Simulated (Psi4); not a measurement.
# B3LYP/def2-TZVPP (core potential, sweep point 4) run of CsCl (SMILES [Cl][Cs])

Aim: the energy change on altering one bond length of CsCl at B3LYP/def2-TZVPP (core potential, sweep point 4), from 2 runs. 

The results are computed with Psi4 1.11.

## 1. The system as given

CsCl: 2 atoms, total charge 0, spin state singlet. SMILES: `[Cl][Cs]`. Geometry: the measured bond length.

Bond lengths: Cl1–Cs2 2.906 Å.

## 2. The energy at B3LYP/def2-TZVPP (core potential, sweep point 4)

job.inp

```
memory 1.6 GB

molecule system {
  0 1
  Cl     0.000000     0.000000     0.000000
  Cs     0.000000     0.000000     2.906272
  symmetry c1
}

set basis def2-TZVPP
set puream true
set scf_type pk
set dft_radial_points 99
set dft_spherical_points 590

energy_value = energy('b3lyp')
```

The run is started by

```sh
$ psi4 -n 1 job.inp job.out
```

job.out:

```text
Psi4 1.11 release

   => Loading Basis Set <=

    Name: DEF2-TZVPP
    Role: ORBITAL
    Keyword: BASIS

    !!!  WARNING: ECP capability is in beta. Please check occupations closely.  !!!

         ---------------------------------------------------------
                                   SCF
                              RKS Reference
                        1 Threads,   1525 MiB Core
         ---------------------------------------------------------

  ==> Geometry <==

    Molecular point group: c1
    Full point group: C_inf_v

    Geometry (in Angstrom), charge = 0, multiplicity = 1:

       Center              X                  Y                   Z               Mass
    ------------   -----------------  -----------------  -----------------  -----------------
         CL           0.000000000000     0.000000000000    -2.300884548728    34.968852682000
         CS           0.000000000000     0.000000000000     0.605387451272   132.905451961000

  Running in c1 symmetry.

  Rotational constants: A = ************  B =      0.07209  C =      0.07209 [cm^-1]
  Rotational constants: A = ************  B =   2161.24863  C =   2161.24863 [MHz]
  Nuclear repulsion =   27.858408721726676

  Charge       = 0
  Multiplicity = 1
  Electrons    = 26
  Nalpha       = 13
  Nbeta        = 13

  ==> Algorithm <==

  SCF Algorithm Type is PK.
  DIIS enabled.
  MOM disabled.
  Fractional occupation disabled.
  Guess Type is SAD.
  Energy threshold   = 1.00e-06
  Density threshold  = 1.00e-06
  Integral threshold = 1.00e-12

  ==> Primary Basis <==

  Basis Set: DEF2-TZVPP
    Blend: DEF2-TZVPP
    Number of shells: 26
    Number of basis functions: 78
    Number of Cartesian functions: 90
    Spherical Harmonics?: true
    Max angular momentum: 3

  Core potential: DEF2-TZVPP
    Number of shells: 4
    Number of ECP primitives: 10
    Number of ECP core electrons: 46
    Max angular momentum: 3

  ==> DFT Potential <==

   => LibXC <=

    Version 7.1.2

   => Composite Functional: B3LYP <=

    B3LYP Hyb-GGA Exchange-Correlation Functional

    Deriv               =              1
    GGA                 =           TRUE
    Meta                =          FALSE

    Exchange Hybrid     =           TRUE
    MP2 Hybrid          =          FALSE

   => Exchange Functionals <=

    0.0800   Slater exchange
    0.7200         Becke 88

   => Exact (HF) Exchange <=

    0.2000               HF

   => Correlation Functionals <=

    0.1900   Vosko, Wilk & Nusair (VWN5_RPA)
    0.8100   Lee, Yang & Parr

   => LibXC Density Thresholds  <==

    XC_HYB_GGA_XC_B3LYP:  1.00E-15

   => Molecular Quadrature <=

    Radial Scheme          =       TREUTLER
    Pruning Scheme         =           NONE
    Nuclear Scheme         =       TREUTLER

    Blocking Scheme        =         OCTREE
    BS radius alpha        =              1
    Pruning alpha          =              1
    Radial Points          =             99
    Spherical Points       =            590
    Total Points           =         111386
    Total Blocks           =           1037
    Max Points             =            256
    Max Functions          =             78
    Weights Tolerance      =       1.00E-15

  ==> Integral Setup <==

  Using in-core PK algorithm.
   Calculation information:
      Number of atoms:                   2
      Number of AO shells:              26
      Number of primitives:             44
      Number of atomic orbitals:        90
      Number of basis functions:        78

      Integral cutoff                 1.00e-12
      Number of threads:                 1

  Performing in-core PK
  Using 9495642 doubles for integral storage.
  We computed 59664 shell quartets total.
  Whereas there are 61776 unique shell quartets.

  ==> DiskJK: Disk-Based J/K Matrices <==

    J tasked:                  Yes
    K tasked:                  Yes
    wK tasked:                  No
    Memory [MiB]:              953
    Schwarz Cutoff:          1E-12

  Cached 100.0% of DFT collocation blocks in 0.186 [GiB].

  Minimum eigenvalue in the overlap matrix is 2.7967877616E-02.
  Reciprocal condition number of the overlap matrix is 8.4290823059E-03.
    Using symmetric orthogonalization.

  ==> Pre-Iterations <==

  SCF Guess: Superposition of Atomic Densities via on-the-fly atomic UHF (no occupation information).

   -------------------------
    Irrep   Nso     Nmo
   -------------------------
     A         78      78
   -------------------------
    Total      78      78
   -------------------------

  ==> Iterations <==

                        Total Energy        Delta E     RMS |[F,P]|

   @RKS iter SAD:  -479.86922400436731   -4.79869e+02   0.00000e+00
   @RKS iter   1:  -480.36656065664448   -4.97337e-01   6.15494e-03 ADIIS/DIIS
   @RKS iter   2:  -480.08775031974483    2.78810e-01   1.02355e-02 ADIIS/DIIS
   @RKS iter   3:  -480.46917416822197   -3.81424e-01   9.34788e-04 ADIIS/DIIS
   @RKS iter   4:  -480.47324518870170   -4.07102e-03   3.95551e-04 ADIIS/DIIS
   @RKS iter   5:  -480.47365796864665   -4.12780e-04   1.18549e-04 ADIIS/DIIS
   @RKS iter   6:  -480.47369909836135   -4.11297e-05   1.68716e-05 DIIS
   @RKS iter   7:  -480.47370021026700   -1.11191e-06   4.49953e-06 DIIS
   @RKS iter   8:  -480.47370029583749   -8.55705e-08   4.03976e-07 DIIS
  Energy and wave function converged.

  ==> Post-Iterations <==

   Electrons on quadrature grid:
      Ntotal   =   26.0000006342 ; deviation = 6.342e-07

    Orbital Energies [Eh]
    ---------------------

    Doubly Occupied:

       1A   -101.379676     2A     -9.312454     3A     -7.068286
       4A     -7.068244     5A     -7.068244     6A     -1.057994
       7A     -0.672576     8A     -0.536880     9A     -0.536880
      10A     -0.525639    11A     -0.213667    12A     -0.211291
      13A     -0.211291

    Virtual:

      14A     -0.049414    15A     -0.006640    16A     -0.006640
      17A     -0.003168    18A      0.011760    19A      0.011761
      20A      0.026100    21A      0.034010    22A      0.034010
      23A      0.049239    24A      0.055804    25A      0.055805
      26A      0.061181    27A      0.061181    28A      0.081025
      29A      0.258066    30A      0.258066    31A      0.314198
      32A      0.343312    33A      0.343312    34A      0.347753
      35A      0.351883    36A      0.351883    37A      0.465108
      38A      0.473727    39A      0.474148    40A      0.474148
      41A      0.539507    42A      0.539507    43A      0.560055
      44A      0.560055    45A      0.653200    46A      0.848238
      47A      0.974502    48A      0.974502    49A      0.979289
      50A      0.979289    51A      0.992570    52A      0.992570
      53A      1.121308    54A      1.826586    55A      1.826596
      56A      1.853293    57A      1.853293    58A      1.939844
      59A      2.197675    60A      2.197675    61A      2.198742
      62A      2.198742    63A      2.203526    64A      2.203526
      65A      2.223402    66A      2.339893    67A      2.339893
      68A      2.370653    69A      8.151815    70A      8.151858
      71A      8.167037    72A      8.167037    73A      8.209244
      74A     10.812211    75A     10.812211    76A     10.833051
      77A     19.548810    78A     24.372270

    Final Occupation by Irrep:
              A
    DOCC [    13 ]
    NA   [    13 ]
    NB   [    13 ]

  @RKS Final Energy:  -480.47370029583749

   => Energetics <=

    Nuclear Repulsion Energy =             27.8584087217266756
    One-Electron Energy =                -726.8518162435840395
    Two-Electron Energy =                 243.9715898028385936
    DFT Exchange-Correlation Energy =     -25.4518825768187540
    Empirical Dispersion Energy =           0.0000000000000000
    VV10 Nonlocal Energy =                  0.0000000000000000
    Total Energy =                       -480.4737002958374887

Computation Completed

Properties will be evaluated at   0.000000,   0.000000,   0.000000 [a0]

Properties computed using the SCF density matrix

 Multipole Moments:

 ------------------------------------------------------------------------------------
     Multipole            Electronic (a.u.)      Nuclear  (a.u.)        Total (a.u.)
 ------------------------------------------------------------------------------------

 L = 1.  Multiply by 2.5417464519 to convert [e a0] to [Debye]
 Dipole X            :         -0.0000001            0.0000000           -0.0000001
 Dipole Y            :          0.0000000            0.0000000            0.0000000
 Dipole Z            :         67.5813261          -63.6205596            3.9607665
 Magnitude           :                                                    3.9607665

 ------------------------------------------------------------------------------------

	total time  =          2 seconds =       0.03 minutes

    Psi4 run time: 0:00:02.28
```

Run time: 3.3 s. Hardware: 1 thread of Intel Xeon 6975P-C (Granite Rapids), shared host; peak memory 0.49 GiB.

## 3. The distorted shape

calc.inp

```
memory 1600 MB

molecule m {
  0 1
  Cl     0.000000     0.000000    -2.325028
  Cs     0.000000     0.000000     2.906272
  symmetry c1
}

set {
  basis def2-TZVPP
  reference rks
  puream true
  scf_type pk
  dft_radial_points 99
  dft_spherical_points 590
}

e_tot, wfn = energy('b3lyp', return_wfn=True)
```

The run is started by

```sh
$ psi4 calc.inp calc.out -n 1
```

calc.out:

```text
Psi4 1.11 release

   => Loading Basis Set <=

    Name: DEF2-TZVPP
    Role: ORBITAL
    Keyword: BASIS

    !!!  WARNING: ECP capability is in beta. Please check occupations closely.  !!!

         ---------------------------------------------------------
                                   SCF
                              RKS Reference
                        1 Threads,   1525 MiB Core
         ---------------------------------------------------------

  ==> Geometry <==

    Molecular point group: c1
    Full point group: C_inf_v

    Geometry (in Angstrom), charge = 0, multiplicity = 1:

       Center              X                  Y                   Z               Mass
    ------------   -----------------  -----------------  -----------------  -----------------
         CL           0.000000000000     0.000000000000    -4.141600421352    34.968852682000
         CS           0.000000000000     0.000000000000     1.089699578648   132.905451961000

  Running in c1 symmetry.

  Rotational constants: A = ************  B =      0.02225  C =      0.02225 [cm^-1]
  Rotational constants: A = ************  B =    667.04939  C =    667.04939 [MHz]
  Nuclear repulsion =   15.476862965708332

  Charge       = 0
  Multiplicity = 1
  Electrons    = 26
  Nalpha       = 13
  Nbeta        = 13

  ==> Algorithm <==

  SCF Algorithm Type is PK.
  DIIS enabled.
  MOM disabled.
  Fractional occupation disabled.
  Guess Type is SAD.
  Energy threshold   = 1.00e-06
  Density threshold  = 1.00e-06
  Integral threshold = 1.00e-12

  ==> Primary Basis <==

  Basis Set: DEF2-TZVPP
    Blend: DEF2-TZVPP
    Number of shells: 26
    Number of basis functions: 78
    Number of Cartesian functions: 90
    Spherical Harmonics?: true
    Max angular momentum: 3

  Core potential: DEF2-TZVPP
    Number of shells: 4
    Number of ECP primitives: 10
    Number of ECP core electrons: 46
    Max angular momentum: 3

  ==> DFT Potential <==

   => LibXC <=

    Version 7.1.2

   => Composite Functional: B3LYP <=

    B3LYP Hyb-GGA Exchange-Correlation Functional

    Deriv               =              1
    GGA                 =           TRUE
    Meta                =          FALSE

    Exchange Hybrid     =           TRUE
    MP2 Hybrid          =          FALSE

   => Exchange Functionals <=

    0.0800   Slater exchange
    0.7200         Becke 88

   => Exact (HF) Exchange <=

    0.2000               HF

   => Correlation Functionals <=

    0.1900   Vosko, Wilk & Nusair (VWN5_RPA)
    0.8100   Lee, Yang & Parr

   => LibXC Density Thresholds  <==

    XC_HYB_GGA_XC_B3LYP:  1.00E-15

   => Molecular Quadrature <=

    Radial Scheme          =       TREUTLER
    Pruning Scheme         =           NONE
    Nuclear Scheme         =       TREUTLER

    Blocking Scheme        =         OCTREE
    BS radius alpha        =              1
    Pruning alpha          =              1
    Radial Points          =             99
    Spherical Points       =            590
    Total Points           =         111694
    Total Blocks           =           1080
    Max Points             =            256
    Max Functions          =             77
    Weights Tolerance      =       1.00E-15

  ==> Integral Setup <==

  Using in-core PK algorithm.
   Calculation information:
      Number of atoms:                   2
      Number of AO shells:              26
      Number of primitives:             44
      Number of atomic orbitals:        90
      Number of basis functions:        78

      Integral cutoff                 1.00e-12
      Number of threads:                 1

  Performing in-core PK
  Using 9495642 doubles for integral storage.
  We computed 51156 shell quartets total.
  Whereas there are 61776 unique shell quartets.

  ==> DiskJK: Disk-Based J/K Matrices <==

    J tasked:                  Yes
    K tasked:                  Yes
    wK tasked:                  No
    Memory [MiB]:              980
    Schwarz Cutoff:          1E-12

  Cached 100.0% of DFT collocation blocks in 0.160 [GiB].

  Minimum eigenvalue in the overlap matrix is 3.0542906815E-02.
  Reciprocal condition number of the overlap matrix is 1.0397203177E-02.
    Using symmetric orthogonalization.

  ==> Pre-Iterations <==

  SCF Guess: Superposition of Atomic Densities via on-the-fly atomic UHF (no occupation information).

   -------------------------
    Irrep   Nso     Nmo
   -------------------------
     A         78      78
   -------------------------
    Total      78      78
   -------------------------

  ==> Iterations <==

                        Total Energy        Delta E     RMS |[F,P]|

   @RKS iter SAD:  -479.75018843448385   -4.79750e+02   0.00000e+00
   @RKS iter   1:  -480.28438340073234   -5.34195e-01   6.38755e-03 ADIIS/DIIS
   @RKS iter   2:  -472.83527599300908    7.44911e+00   1.52246e-02 ADIIS/DIIS
   @RKS iter   3:  -480.30570565675293   -7.47043e+00   4.64597e-03 ADIIS/DIIS
   @RKS iter   4:  -480.35776801468774   -5.20624e-02   3.10832e-03 ADIIS/DIIS
   @RKS iter   5:  -479.55121947728833    8.06549e-01   7.90322e-03 ADIIS/DIIS
   @RKS iter   6:  -480.40175019141196   -8.50531e-01   4.83775e-04 ADIIS/DIIS
   @RKS iter   7:  -480.40402278837615   -2.27260e-03   9.35446e-05 DIIS
   @RKS iter   8:  -480.40419222123126   -1.69433e-04   3.45444e-05 DIIS
   @RKS iter   9:  -480.40419796661837   -5.74539e-06   2.83655e-05 DIIS
   @RKS iter  10:  -480.40420217456108   -4.20794e-06   3.39315e-06 DIIS
   @RKS iter  11:  -480.40420219692584   -2.23648e-08   1.78962e-06 DIIS
   @RKS iter  12:  -480.40420221245654   -1.55307e-08   8.06683e-07 DIIS
  Energy and wave function converged.

  ==> Post-Iterations <==

   Electrons on quadrature grid:
      Ntotal   =   25.9999980025 ; deviation = -1.998e-06

    Orbital Energies [Eh]
    ---------------------

    Doubly Occupied:

       1A   -101.312778     2A     -9.243697     3A     -7.000836
       4A     -6.999078     5A     -6.999078     6A     -1.142191
       7A     -0.616893     8A     -0.616893     9A     -0.613834
      10A     -0.591273    11A     -0.140048    12A     -0.136419
      13A     -0.136419

    Virtual:

      14A     -0.097031    15A     -0.041758    16A     -0.041499
      17A     -0.041499    18A     -0.035207    19A     -0.035206
      20A     -0.017271    21A     -0.017271    22A     -0.005313
      23A      0.010923    24A      0.027138    25A      0.027164
      26A      0.034773    27A      0.034773    28A      0.049811
      29A      0.204533    30A      0.204533    31A      0.216766
      32A      0.281822    33A      0.281825    34A      0.286791
      35A      0.286791    36A      0.287735    37A      0.415568
      38A      0.499202    39A      0.499202    40A      0.522930
      41A      0.606654    42A      0.606654    43A      0.609180
      44A      0.609182    45A      0.610847    46A      0.749128
      47A      0.893170    48A      0.893170    49A      0.894460
      50A      0.894460    51A      0.895328    52A      0.895328
      53A      0.895647    54A      1.892841    55A      1.892841
      56A      1.894911    57A      1.895431    58A      1.895437
      59A      2.272642    60A      2.273122    61A      2.273122
      62A      2.274675    63A      2.274731    64A      2.277391
      65A      2.277391    66A      2.374042    67A      2.374042
      68A      2.382854    69A      8.219239    70A      8.219239
      71A      8.219916    72A      8.221425    73A      8.221431
      74A     10.856507    75A     10.856507    76A     10.862376
      77A     19.422650    78A     23.923255

    Final Occupation by Irrep:
              A
    DOCC [    13 ]
    NA   [    13 ]
    NB   [    13 ]

  @RKS Final Energy:  -480.40420221245654

   => Energetics <=

    Nuclear Repulsion Energy =             15.4768629657083316
    One-Electron Energy =                -702.6034849741972721
    Two-Electron Energy =                 232.1311975312652862
    DFT Exchange-Correlation Energy =     -25.4087777352328459
    Empirical Dispersion Energy =           0.0000000000000000
    VV10 Nonlocal Energy =                  0.0000000000000000
    Total Energy =                       -480.4042022124565392

Computation Completed

Properties will be evaluated at   0.000000,   0.000000,   0.000000 [a0]

Properties computed using the SCF density matrix

 Multipole Moments:

 ------------------------------------------------------------------------------------
     Multipole            Electronic (a.u.)      Nuclear  (a.u.)        Total (a.u.)
 ------------------------------------------------------------------------------------

 L = 1.  Multiply by 2.5417464519 to convert [e a0] to [Debye]
 Dipole X            :          0.0000000            0.0000000            0.0000000
 Dipole Y            :          0.0000000            0.0000000            0.0000000
 Dipole Z            :        122.9295970         -114.5172349            8.4123620
 Magnitude           :                                                    8.4123620

 ------------------------------------------------------------------------------------

	total time  =          2 seconds =       0.03 minutes

    Psi4 run time: 0:00:02.59
```

Run time: 3.6 s. Hardware: 1 thread of Intel Xeon 6975P-C (Granite Rapids), shared host; peak memory 0.46 GiB.

## 4. Summary of results

At B3LYP/def2-TZVPP (core potential, sweep point 4):

| quantity | value |
| --- | --- |
| first shape: total energy | -480.47370 Eh |
| first shape: dipole moment | 10.07 D |
| first shape: HOMO energy | -5.75 eV |
| first shape: LUMO energy | -1.34 eV |
| first shape: HOMO–LUMO gap | 4.40 eV |
| distorted shape: total energy | -480.40420 Eh |
| distorted shape: dipole moment | 21.38 D |
| distorted shape: HOMO energy | -3.71 eV |
| distorted shape: LUMO energy | -2.64 eV |
| distorted shape: HOMO–LUMO gap | 1.07 eV |
| energy change with the Cl1–Cs2 bond stretched from 2.906 to 5.231 Å | 1.891 eV |

What this shows: With the Cl1–Cs2 bond stretched from 2.906 to 5.231 Å the energy rises by 1.89 eV (44 kcal/mol). The first shape isn't relaxed at this level, so the change isn't measured from a minimum.
